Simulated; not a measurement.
# ZrPt2Cl3: from a guess to a relaxed structure, part 4 of 4

Aim: relax a trial structure of ZrPt2Cl3 and see where it ends.

DFT PBE, scalar-relativistic, plane waves, PAW. Earlier steps stand in the parts before.

### 9 Results

This closing draws on all 4 parts. Changes of volume or cell count from the first structure of part 1.

```
                                                              quantity                                                                       value
                                symmetry at the end (tolerance 0.05 Å)                                                space group P6/mmm (No. 191)
                                                     conventional cell  a = 5.278 Å, b = 5.278 Å, c = 4.834 Å, α = 90.00°, β = 90.00°, γ = 120.00°
                                                                volume                                                               19.44 Å³/atom
energy over the elements (uncorrected; H, N, O, F and Cl as molecules)                                                               -0.39 eV/atom
                                                       gap on the mesh                                                                none (metal)
```

In words: The symmetry goes from space group P-3m1 (No. 164) to space group P6/mmm (No. 191), and the volume per atom grows by 5.2 % from the first guess. It lies below the elements, which doesn't yet make it stable: competing phases were not computed in this session. No finished test with a distortion of lower symmetry is shown, so the end may be a saddle point. The runs treat Pt without spin-orbit coupling. A spin-polarised run here lost its starting moments, which speaks against magnetism, though one start doesn't rule it out. Other magnetic orders were not searched.

Run times: 6 of the runs behind this (inputs of 6 atoms) took 5.1 s to 2.6 min of wall time each (median 79 s), on one thread of Intel Xeon at 2.7 GHz. Of these: PBE single point (3 runs), 5.1 to 29 s each; PBE cell relaxation (2 runs), 2.2 to 2.6 min each. Launch command: `dft run input.yaml --threads 1 --pin off --max-ram 2560MiB --backend cpu --events-out ev --progress --plain --runs-dir out`. This isn't a like-for-like benchmark. The hosts were shared, and the program was a development build.
